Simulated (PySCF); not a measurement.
# C3H8OSi: core binding energies at several levels of theory

Aim: compute the core binding energies of C3H8OSi (`CO[SiH]1CC1`) at several levels, and see how far they spread and what each costs.

Programs: PySCF 2.14.0, with density-fitted response routines of our own. Each step states its level of theory. These are calculated values for one molecule in the gas phase, unless marked as measured. Atoms count from 0, in the outputs and in this text.

## (1) The molecule as given

13 atoms, charge 0, multiplicity 1; geometry from: GFN2-xTB. The atoms were then displaced at random by about 0.01 Å, so the start is not that level's minimum.

Bonds of the start (Å): C0–O1 1.40, O1–Si2 1.63, Si2–C3 1.82, C3–C4 1.55, C4–Si2 1.86, C0–H5 1.09, C0–H6 1.12, C0–H7 1.08, Si2–H8 1.44, C3–H9 1.10, C3–H10 1.10, C4–H11 1.06, C4–H12 1.11.

## (2) Geometry optimisation at PBE0-D3(BJ)/def2-SVP

The job: settings as JSON, then the geometry in Å.

```
{"job": {"xc": "PBE0", "basis": "def2-SVP", "d3": "d3bj", "grid": 1, "shake": 0.01, "kind": "geom"}, "charge": 0, "multiplicity": 1}
C      2.116170     1.003510     0.549380
O      1.006550     0.212770     0.890240
Si     0.067690    -0.708930    -0.076110
C     -1.648600    -0.864730     0.508020
C     -1.519250    -0.052450    -0.800990
H      2.505270     1.447480     1.463270
H      1.788240     1.844090    -0.106400
H      2.883950     0.456560     0.027350
H      0.809900    -1.742780    -0.752640
H     -2.043780    -0.324880     1.382390
H     -2.203610    -1.813470     0.409080
H     -1.952240    -0.485880    -1.665780
H     -1.804460     1.011810    -0.716710
```

Run with:

```console
> OMP_NUM_THREADS=1 python probes_run.py task.json out
```

The driver reads the jobs from task.json and runs them one after another.

The log of the run:

```text
step   0  E = -483.25068280  max force = 0.027956
step   1  E = -483.25545544  max force = 0.007217
step   2  E = -483.25587023  max force = 0.002378
step   3  E = -483.25595664  max force = 0.000797
step   4  E = -483.25598170  max force = 0.000437
step   5  E = -483.25598801  max force = 0.000309
optimisation converged
```

It took 27 s on 1 thread of Arm Neoverse V1, shared host; peak memory 0.47 GiB.

Step by step:

| step | energy from step 0 (eV) | largest force component (eV/Å) |
| --- | --- | --- |
| 0 | 0.0000 | 1.4376 |
| 1 | -0.1299 | 0.3711 |
| 2 | -0.1412 | 0.1223 |
| 3 | -0.1435 | 0.0410 |
| 4 | -0.1442 | 0.0225 |
| 5 | -0.1444 | 0.0159 |

Close pairs (by a distance rule), those that changed most:

| bond | before (Å) | after (Å) | change (Å) |
| --- | --- | --- | --- |
| Si2–H8 | 1.441 | 1.484 | +0.043 |
| C4–H11 | 1.060 | 1.096 | +0.036 |
| C0–H7 | 1.078 | 1.105 | +0.028 |
| O1–Si2 | 1.632 | 1.658 | +0.025 |
| Si2–C4 | 1.864 | 1.847 | -0.018 |
| C3–C4 | 1.546 | 1.562 | +0.016 |
| Si2–C3 | 1.820 | 1.835 | +0.015 |
| C0–H5 | 1.088 | 1.101 | +0.013 |

The end geometry stands in the next job.

```csv
at the end point,value
point group (found at 0.08 Å tolerance),C1
"rotational constants (GHz, main isotopes)","10.171, 2.364, 2.261"
dipole moment (D),1.15
```

## (3) Core holes by ΔSCF: SCAN, X2C

The job: settings as JSON, then the geometry in Å.

```
{"job": {"kind": "xps"}, "charge": 0, "multiplicity": 1}
C      2.026472     1.198949     0.404933
O      1.100906     0.286436     0.929039
Si     0.124908    -0.710091     0.033579
C     -1.581387    -1.005888     0.639837
C     -1.485857    -0.087196    -0.619997
H      2.504018     1.733302     1.240138
H      1.544864     1.947835    -0.249558
H      2.821882     0.696441    -0.175323
H      0.884522    -1.749462    -0.705372
H     -1.904294    -0.512126     1.563491
H     -2.061072    -1.981023     0.500142
H     -1.907377    -0.486438    -1.549763
H     -1.761913     0.961708    -0.460243
```

Level: delta-SCF UKS SCAN, pcX-2 on the ionised atom, pcseg-1 elsewhere, spin-free X2C.

The log of the run:

```text
ground state, core basis on atom 0 (C), 145 functions
  cycle   1  E = -484.22282655  |g| = 7.38e-01
  cycle   2  E = -483.95340560  |g| = 1.31e+00
  cycle   3  E = -484.34308658  |g| = 1.37e-01
  cycle   4  E = -484.34589927  |g| = 7.24e-02
  cycle   5  E = -484.34721499  |g| = 1.59e-02
  cycle   6  E = -484.34728794  |g| = 5.06e-03
  cycle   7  E = -484.34729530  |g| = 1.16e-03
  cycle   8  E = -484.34729444  |g| = 3.75e-04
  E(ground) = -484.38855425 Eh
hole in C 1s of atom 0
  cycle   1  E = -473.05075565  |g| = 1.50e+00
  cycle   2  E = -470.67068913  |g| = 2.42e+00
  cycle   3  E = -473.19048160  |g| = 9.31e-01
  cycle   4  E = -473.52495214  |g| = 4.45e-01
  cycle   5  E = -473.59437715  |g| = 1.38e-01
  cycle   6  E = -473.60028205  |g| = 5.12e-02
  cycle   7  E = -473.60154919  |g| = 1.52e-02
  cycle   8  E = -473.60167752  |g| = 6.68e-03
  cycle   9  E = -473.60171154  |g| = 1.96e-03
  cycle  10  E = -473.60171543  |g| = 1.20e-03
  cycle  11  E = -473.60171769  |g| = 7.22e-04
  cycle  12  E = -473.60171745  |g| = 2.04e-04
  E(ion) = -473.64202571 Eh   <S^2> = 0.7741   hole on atom = 1.000   binding energy = 292.428 eV
ground state, core basis on atom 1 (O), 145 functions
  cycle   1  E = -484.37876309  |g| = 9.96e-02
  cycle   2  E = -484.37788206  |g| = 8.16e-02
  cycle   3  E = -484.37846677  |g| = 6.08e-02
  cycle   4  E = -484.37911621  |g| = 5.87e-03
  cycle   5  E = -484.37912771  |g| = 1.04e-03
  cycle   6  E = -484.37912948  |g| = 2.46e-04
  E(ground) = -484.41881307 Eh
hole in O 1s of atom 1
  cycle   1  E = -463.77602069  |g| = 2.23e+00
  cycle   2  E = -463.15963913  |g| = 2.28e+00
  cycle   3  E = -464.49963885  |g| = 4.99e-01
  cycle   4  E = -464.52736604  |g| = 3.50e-01
  cycle   5  E = -464.60274715  |g| = 6.74e-02
  cycle   6  E = -464.60531686  |g| = 1.15e-02
  cycle   7  E = -464.60538133  |g| = 4.73e-03
  cycle   8  E = -464.60539204  |g| = 1.61e-03
  cycle   9  E = -464.60539312  |g| = 7.29e-04
  cycle  10  E = -464.60539339  |g| = 2.49e-04
  E(ion) = -464.64511582 Eh   <S^2> = 0.7622   hole on atom = 1.000   binding energy = 538.070 eV
ground state, core basis on atom 2 (Si), 156 functions
  cycle   1  E = -484.44890377  |g| = 3.00e-01
  cycle   2  E = -484.44587399  |g| = 1.58e-01
  cycle   3  E = -484.44428236  |g| = 1.78e-01
  cycle   4  E = -484.45027762  |g| = 1.71e-02
  cycle   5  E = -484.45032991  |g| = 3.31e-03
  cycle   6  E = -484.45033235  |g| = 8.56e-04
  cycle   7  E = -484.45033233  |g| = 2.86e-04
  E(ground) = -484.45110669 Eh
hole in Si 1s of atom 2
  cycle   1  E = -415.51769228  |g| = 4.35e+00
  cycle   2  E = -415.50284000  |g| = 2.22e+00
  cycle   3  E = -416.05757978  |g| = 9.44e-01
  cycle   4  E = -416.50972391  |g| = 3.74e-01
  cycle   5  E = -416.56659917  |g| = 1.49e-01
  cycle   6  E = -416.57562795  |g| = 5.03e-02
  cycle   7  E = -416.57608792  |g| = 3.34e-02
  cycle   8  E = -416.57668531  |g| = 4.60e-03
  cycle   9  E = -416.57669551  |g| = 1.98e-03
  cycle  10  E = -416.57669723  |g| = 4.15e-04
  E(ion) = -416.58450944 Eh   <S^2> = 0.7526   hole on atom = 1.000   binding energy = 1846.744 eV
hole in Si 2p of atom 2
  cycle   1  E = -480.17835945  |g| = 1.24e+00
  cycle   2  E = -479.96518649  |g| = 1.20e+00
  cycle   3  E = -480.42862901  |g| = 3.65e-01
  cycle   4  E = -480.49470586  |g| = 1.37e-01
  cycle   5  E = -480.50163224  |g| = 5.56e-02
  cycle   6  E = -480.50290382  |g| = 2.11e-02
  cycle   7  E = -480.50308880  |g| = 7.01e-03
  cycle   8  E = -480.50311502  |g| = 1.78e-03
  cycle   9  E = -480.50311682  |g| = 4.10e-04
  E(ion) = -480.51439374 Eh   <S^2> = 0.7516   hole on atom = 1.002   binding energy = 107.123 eV
  2p3/2 = 106.879 eV   2p1/2 = 107.504 eV
ground state, core basis on atom 3 (C), 145 functions
  cycle   1  E = -484.34814724  |g| = 6.42e-02
  cycle   2  E = -484.34798736  |g| = 4.03e-02
  cycle   3  E = -484.34825493  |g| = 2.69e-02
  cycle   4  E = -484.34843359  |g| = 5.91e-03
  cycle   5  E = -484.34844208  |g| = 7.98e-04
  cycle   6  E = -484.34844222  |g| = 3.98e-04
  E(ground) = -484.39014174 Eh
hole in C 1s of atom 3
  cycle   1  E = -473.11369280  |g| = 1.51e+00
  cycle   2  E = -472.36230037  |g| = 1.88e+00
  cycle   3  E = -473.64779468  |g| = 3.40e-01
  cycle   4  E = -473.68546749  |g| = 1.59e-01
  cycle   5  E = -473.69324573  |g| = 7.52e-02
  cycle   6  E = -473.69528906  |g| = 1.62e-02
  cycle   7  E = -473.69538996  |g| = 9.02e-03
  cycle   8  E = -473.69543966  |g| = 2.01e-03
  cycle   9  E = -473.69544341  |g| = 1.17e-03
  cycle  10  E = -473.69544510  |g| = 6.28e-04
  cycle  11  E = -473.69544547  |g| = 9.56e-05
  E(ion) = -473.73558846 Eh   <S^2> = 0.7721   hole on atom = 1.000   binding energy = 289.925 eV
```

It took 29 s on 1 thread of Arm Neoverse V1, shared host; peak memory 0.52 GiB.

Binding energies by hole, beside the orbital energy of the ground state; the difference holds orbital relaxation and, for a density functional, its self-interaction error:

```csv
hole,stands for,environment,ΔSCF (eV; 2p as the shell's mean),−ε (eV),⟨S²⟩
C1s on C0,C0,methyl carbon bonded to O,292.43,275.0,0.774
O1s on O1,O1,"oxygen bonded to C, Si",538.07,516.6,0.762
Si1s on Si2,Si2,"silicon bonded to 2 C, O, H, in a 3-membered ring",1846.74,1793.6,0.753
Si2p on Si2,Si2,"silicon bonded to 2 C, O, H, in a 3-membered ring",107.09,96.3,0.752
C1s on C3,"C3, C4",three-membered-ring carbon,289.93,273.4,0.772
```

Each hole run stands for the others of its class of like atoms.

With the spin-orbit splitting: Si2 2p3/2 106.88, 2p1/2 107.50 eV. The table gives each 2p level as the mean over the whole 2p shell (two parts 2p3/2, one part 2p1/2), which differs a little from the single hole in the log.

## (4) Core holes by ΔSCF: B3LYP, X2C

Settings changed since step 3:

```diff
@@ -1,2 +1,2 @@
-{"job": {"kind": "xps"}, "charge": 0, "multiplicity": 1}
+{"job": {"kind": "xps", "xc": "B3LYP"}, "charge": 0, "multiplicity": 1}
 C      2.026472     1.198949     0.404933
```

Level: delta-SCF UKS B3LYP, pcX-2 on the ionised atom, pcseg-1 elsewhere, spin-free X2C.

The log of the run:

```text
ground state, core basis on atom 0 (C), 145 functions
  cycle   1  E = -484.36581661  |g| = 7.04e-01
  cycle   2  E = -484.18177034  |g| = 1.17e+00
  cycle   3  E = -484.46977517  |g| = 1.00e-01
  cycle   4  E = -484.47109540  |g| = 5.82e-02
  cycle   5  E = -484.47196057  |g| = 7.75e-03
  cycle   6  E = -484.47197680  |g| = 2.37e-03
  cycle   7  E = -484.47197802  |g| = 3.40e-04
  E(ground) = -484.47172563 Eh
hole in C 1s of atom 0
  cycle   1  E = -473.17816256  |g| = 1.50e+00
  cycle   2  E = -471.14986210  |g| = 2.35e+00
  cycle   3  E = -473.43317147  |g| = 7.86e-01
  cycle   4  E = -473.66440457  |g| = 3.88e-01
  cycle   5  E = -473.71834163  |g| = 9.66e-02
  cycle   6  E = -473.72160136  |g| = 3.28e-02
  cycle   7  E = -473.72210936  |g| = 8.27e-03
  cycle   8  E = -473.72215054  |g| = 2.83e-03
  cycle   9  E = -473.72215766  |g| = 7.84e-04
  cycle  10  E = -473.72215851  |g| = 4.52e-04
  E(ion) = -473.72191629 Eh   <S^2> = 0.7615   hole on atom = 1.000   binding energy = 292.517 eV
ground state, core basis on atom 1 (O), 145 functions
  cycle   1  E = -484.50219761  |g| = 6.94e-02
  cycle   2  E = -484.50190722  |g| = 5.21e-02
  cycle   3  E = -484.50215227  |g| = 3.63e-02
  cycle   4  E = -484.50237402  |g| = 2.50e-03
  cycle   5  E = -484.50237519  |g| = 5.43e-04
  cycle   6  E = -484.50237570  |g| = 1.32e-04
  E(ground) = -484.50235115 Eh
hole in O 1s of atom 1
  cycle   1  E = -463.91369804  |g| = 2.24e+00
  cycle   2  E = -463.47339554  |g| = 2.22e+00
  cycle   3  E = -464.68588458  |g| = 3.70e-01
  cycle   4  E = -464.70913079  |g| = 2.19e-01
  cycle   5  E = -464.73652640  |g| = 3.98e-02
  cycle   6  E = -464.73728461  |g| = 6.18e-03
  cycle   7  E = -464.73730207  |g| = 1.94e-03
  cycle   8  E = -464.73730468  |g| = 4.71e-04
  E(ion) = -464.73747262 Eh   <S^2> = 0.7569   hole on atom = 1.000   binding energy = 537.830 eV
ground state, core basis on atom 2 (Si), 156 functions
  cycle   1  E = -484.54663817  |g| = 1.75e-01
  cycle   2  E = -484.54583748  |g| = 9.83e-02
  cycle   3  E = -484.54623594  |g| = 8.06e-02
  cycle   4  E = -484.54741018  |g| = 1.18e-02
  cycle   5  E = -484.54743514  |g| = 1.68e-03
  cycle   6  E = -484.54743577  |g| = 3.66e-04
  E(ground) = -484.54752054 Eh
hole in Si 1s of atom 2
  cycle   1  E = -415.65244210  |g| = 4.39e+00
  cycle   2  E = -415.85320598  |g| = 2.10e+00
  cycle   3  E = -416.40357226  |g| = 7.87e-01
  cycle   4  E = -416.67930143  |g| = 3.25e-01
  cycle   5  E = -416.72383783  |g| = 1.08e-01
  cycle   6  E = -416.72878793  |g| = 2.77e-02
  cycle   7  E = -416.72903182  |g| = 1.41e-02
  cycle   8  E = -416.72912924  |g| = 1.32e-03
  cycle   9  E = -416.72912994  |g| = 5.01e-04
  cycle  10  E = -416.72913032  |g| = 1.24e-04
  E(ion) = -416.72924400 Eh   <S^2> = 0.7520   hole on atom = 1.000   binding energy = 1845.429 eV
hole in Si 2p of atom 2
  cycle   1  E = -480.28219176  |g| = 1.24e+00
  cycle   2  E = -480.20257088  |g| = 1.09e+00
  cycle   3  E = -480.57019941  |g| = 2.76e-01
  cycle   4  E = -480.60572387  |g| = 1.05e-01
  cycle   5  E = -480.60975359  |g| = 3.82e-02
  cycle   6  E = -480.61037121  |g| = 1.22e-02
  cycle   7  E = -480.61044005  |g| = 1.51e-03
  cycle   8  E = -480.61044184  |g| = 6.16e-04
  cycle   9  E = -480.61044155  |g| = 1.81e-04
  E(ion) = -480.61057996 Eh   <S^2> = 0.7518   hole on atom = 1.002   binding energy = 107.130 eV
  2p3/2 = 106.896 eV   2p1/2 = 107.516 eV
ground state, core basis on atom 3 (C), 145 functions
  cycle   1  E = -484.47253184  |g| = 4.65e-02
  cycle   2  E = -484.47251612  |g| = 2.61e-02
  cycle   3  E = -484.47261665  |g| = 1.79e-02
  cycle   4  E = -484.47267769  |g| = 4.86e-03
  cycle   5  E = -484.47268262  |g| = 5.19e-04
  cycle   6  E = -484.47268215  |g| = 1.84e-04
  E(ground) = -484.47229235 Eh
hole in C 1s of atom 3
  cycle   1  E = -473.24184139  |g| = 1.52e+00
  cycle   2  E = -472.62872739  |g| = 1.81e+00
  cycle   3  E = -473.78507705  |g| = 2.71e-01
  cycle   4  E = -473.81158168  |g| = 9.74e-02
  cycle   5  E = -473.81480570  |g| = 4.22e-02
  cycle   6  E = -473.81546899  |g| = 8.85e-03
  cycle   7  E = -473.81550526  |g| = 2.84e-03
  cycle   8  E = -473.81551181  |g| = 7.99e-04
  cycle   9  E = -473.81551312  |g| = 3.93e-04
  E(ion) = -473.81520461 Eh   <S^2> = 0.7614   hole on atom = 1.000   binding energy = 289.994 eV
```

Wall time 33 s (1 thread of Arm Neoverse V1, shared host); peak memory 0.59 GiB.

The holes in one table. −ε is the ground-state orbital energy:

| hole | stands for | environment | ΔSCF (eV; 2p as the shell's mean) | −ε (eV) | ⟨S²⟩ |
| --- | --- | --- | --- | --- | --- |
| C1s on C0 | C0 | methyl carbon bonded to O | 292.52 | 278.4 | 0.762 |
| O1s on O1 | O1 | oxygen bonded to C, Si | 537.83 | 520.9 | 0.757 |
| Si1s on Si2 | Si2 | silicon bonded to 2 C, O, H, in a 3-membered ring | 1845.43 | 1803.1 | 0.752 |
| Si2p on Si2 | Si2 | silicon bonded to 2 C, O, H, in a 3-membered ring | 107.10 | 98.9 | 0.752 |
| C1s on C3 | C3, C4 | three-membered-ring carbon | 289.99 | 276.7 | 0.761 |

Each hole run stands for the others of its class of like atoms.

With the spin-orbit splitting: Si2 2p3/2 106.90, 2p1/2 107.52 eV. The table gives each 2p level as the mean over the whole 2p shell (two parts 2p3/2, one part 2p1/2), which differs a little from the single hole in the log.

## (5) X-ray photoelectron lines: PBE0, X2C

Settings changed since step 4:

```diff
@@ -1,2 +1,2 @@
-{"job": {"kind": "xps", "xc": "B3LYP"}, "charge": 0, "multiplicity": 1}
+{"job": {"kind": "xps", "xc": "PBE0"}, "charge": 0, "multiplicity": 1}
 C      2.026472     1.198949     0.404933
```

Method: delta-SCF UKS PBE0, pcX-2 on the ionised atom, pcseg-1 elsewhere, spin-free X2C.

The log of the run:

```text
ground state, core basis on atom 0 (C), 145 functions
  cycle   1  E = -484.00990414  |g| = 6.23e-01
  cycle   2  E = -483.90254064  |g| = 9.59e-01
  cycle   3  E = -484.09149004  |g| = 7.88e-02
  cycle   4  E = -484.09230972  |g| = 4.50e-02
  cycle   5  E = -484.09283337  |g| = 5.54e-03
  cycle   6  E = -484.09284052  |g| = 1.45e-03
  cycle   7  E = -484.09284252  |g| = 2.86e-04
  E(ground) = -484.09268012 Eh
hole in C 1s of atom 0
  cycle   1  E = -472.82238379  |g| = 1.50e+00
  cycle   2  E = -471.17224331  |g| = 2.20e+00
  cycle   3  E = -473.13657266  |g| = 6.93e-01
  cycle   4  E = -473.31826445  |g| = 3.47e-01
  cycle   5  E = -473.36230930  |g| = 8.31e-02
  cycle   6  E = -473.36486462  |g| = 2.57e-02
  cycle   7  E = -473.36517669  |g| = 6.77e-03
  cycle   8  E = -473.36520520  |g| = 2.73e-03
  cycle   9  E = -473.36521233  |g| = 8.96e-04
  cycle  10  E = -473.36521370  |g| = 3.89e-04
  E(ion) = -473.36507056 Eh   <S^2> = 0.7651   hole on atom = 1.000   binding energy = 291.913 eV
ground state, core basis on atom 1 (O), 145 functions
  cycle   1  E = -484.12390404  |g| = 9.22e-02
  cycle   2  E = -484.12370250  |g| = 4.68e-02
  cycle   3  E = -484.12373014  |g| = 4.57e-02
  cycle   4  E = -484.12408249  |g| = 2.66e-03
  cycle   5  E = -484.12408359  |g| = 4.99e-04
  E(ground) = -484.12414057 Eh
hole in O 1s of atom 1
  cycle   1  E = -463.54946287  |g| = 2.24e+00
  cycle   2  E = -463.24357094  |g| = 2.10e+00
  cycle   3  E = -464.33423916  |g| = 3.38e-01
  cycle   4  E = -464.35872977  |g| = 1.74e-01
  cycle   5  E = -464.37554726  |g| = 3.40e-02
  cycle   6  E = -464.37610088  |g| = 5.03e-03
  cycle   7  E = -464.37611274  |g| = 1.73e-03
  cycle   8  E = -464.37611355  |g| = 4.71e-04
  E(ion) = -464.37636945 Eh   <S^2> = 0.7582   hole on atom = 1.000   binding energy = 537.364 eV
ground state, core basis on atom 2 (Si), 156 functions
  cycle   1  E = -484.16724692  |g| = 2.18e-01
  cycle   2  E = -484.16634787  |g| = 1.01e-01
  cycle   3  E = -484.16638665  |g| = 9.66e-02
  cycle   4  E = -484.16810806  |g| = 8.93e-03
  cycle   5  E = -484.16812203  |g| = 1.21e-03
  cycle   6  E = -484.16812264  |g| = 2.81e-04
  E(ground) = -484.16822486 Eh
hole in Si 1s of atom 2
  cycle   1  E = -415.30442611  |g| = 4.39e+00
  cycle   2  E = -415.64030785  |g| = 1.96e+00
  cycle   3  E = -416.12911449  |g| = 6.96e-01
  cycle   4  E = -416.34576960  |g| = 2.72e-01
  cycle   5  E = -416.37760545  |g| = 8.55e-02
  cycle   6  E = -416.38067203  |g| = 2.06e-02
  cycle   7  E = -416.38081256  |g| = 1.01e-02
  cycle   8  E = -416.38086281  |g| = 9.53e-04
  cycle   9  E = -416.38086331  |g| = 4.25e-04
  E(ion) = -416.38098597 Eh   <S^2> = 0.7521   hole on atom = 1.000   binding energy = 1844.585 eV
hole in Si 2p of atom 2
  cycle   1  E = -479.91624932  |g| = 1.23e+00
  cycle   2  E = -479.89881290  |g| = 1.00e+00
  cycle   3  E = -480.21118585  |g| = 2.48e-01
  cycle   4  E = -480.24021239  |g| = 8.78e-02
  cycle   5  E = -480.24303458  |g| = 3.27e-02
  cycle   6  E = -480.24348764  |g| = 9.54e-03
  cycle   7  E = -480.24353012  |g| = 1.36e-03
  cycle   8  E = -480.24353113  |g| = 5.61e-04
  cycle   9  E = -480.24353150  |g| = 2.03e-04
  E(ion) = -480.24367412 Eh   <S^2> = 0.7523   hole on atom = 1.002   binding energy = 106.792 eV
  2p3/2 = 106.560 eV   2p1/2 = 107.177 eV
ground state, core basis on atom 3 (C), 145 functions
  cycle   1  E = -484.09402254  |g| = 6.03e-02
  cycle   2  E = -484.09402193  |g| = 2.16e-02
  cycle   3  E = -484.09403333  |g| = 2.13e-02
  cycle   4  E = -484.09412586  |g| = 3.58e-03
  cycle   5  E = -484.09412874  |g| = 3.83e-04
  E(ground) = -484.09386283 Eh
hole in C 1s of atom 3
  cycle   1  E = -472.88141095  |g| = 1.52e+00
  cycle   2  E = -472.41405536  |g| = 1.69e+00
  cycle   3  E = -473.42640826  |g| = 2.60e-01
  cycle   4  E = -473.45191700  |g| = 8.20e-02
  cycle   5  E = -473.45426834  |g| = 3.54e-02
  cycle   6  E = -473.45474542  |g| = 7.50e-03
  cycle   7  E = -473.45477332  |g| = 2.88e-03
  cycle   8  E = -473.45478125  |g| = 9.01e-04
  cycle   9  E = -473.45478217  |g| = 3.51e-04
  E(ion) = -473.45458312 Eh   <S^2> = 0.7652   hole on atom = 1.000   binding energy = 289.510 eV
```

Run time: 32 s. Hardware: 1 thread of Arm Neoverse V1, shared host; peak memory 0.59 GiB.

The holes in one table. −ε is the ground-state orbital energy:

```csv
hole,stands for,environment,ΔSCF (eV; 2p as the shell's mean),−ε (eV),⟨S²⟩
C1s on C0,C0,methyl carbon bonded to O,291.91,279.7,0.765
O1s on O1,O1,"oxygen bonded to C, Si",537.36,523.1,0.758
Si1s on Si2,Si2,"silicon bonded to 2 C, O, H, in a 3-membered ring",1844.58,1806.8,0.752
Si2p on Si2,Si2,"silicon bonded to 2 C, O, H, in a 3-membered ring",106.77,99.7,0.752
C1s on C3,"C3, C4",three-membered-ring carbon,289.51,278.1,0.765
```

Each hole run stands for the others of its class of like atoms.

With the spin-orbit splitting: Si2 2p3/2 106.56, 2p1/2 107.18 eV. The table gives each 2p level as the mean over the whole 2p shell (two parts 2p3/2, one part 2p1/2), which differs a little from the single hole in the log.

(Continued in part 2 of 3.)
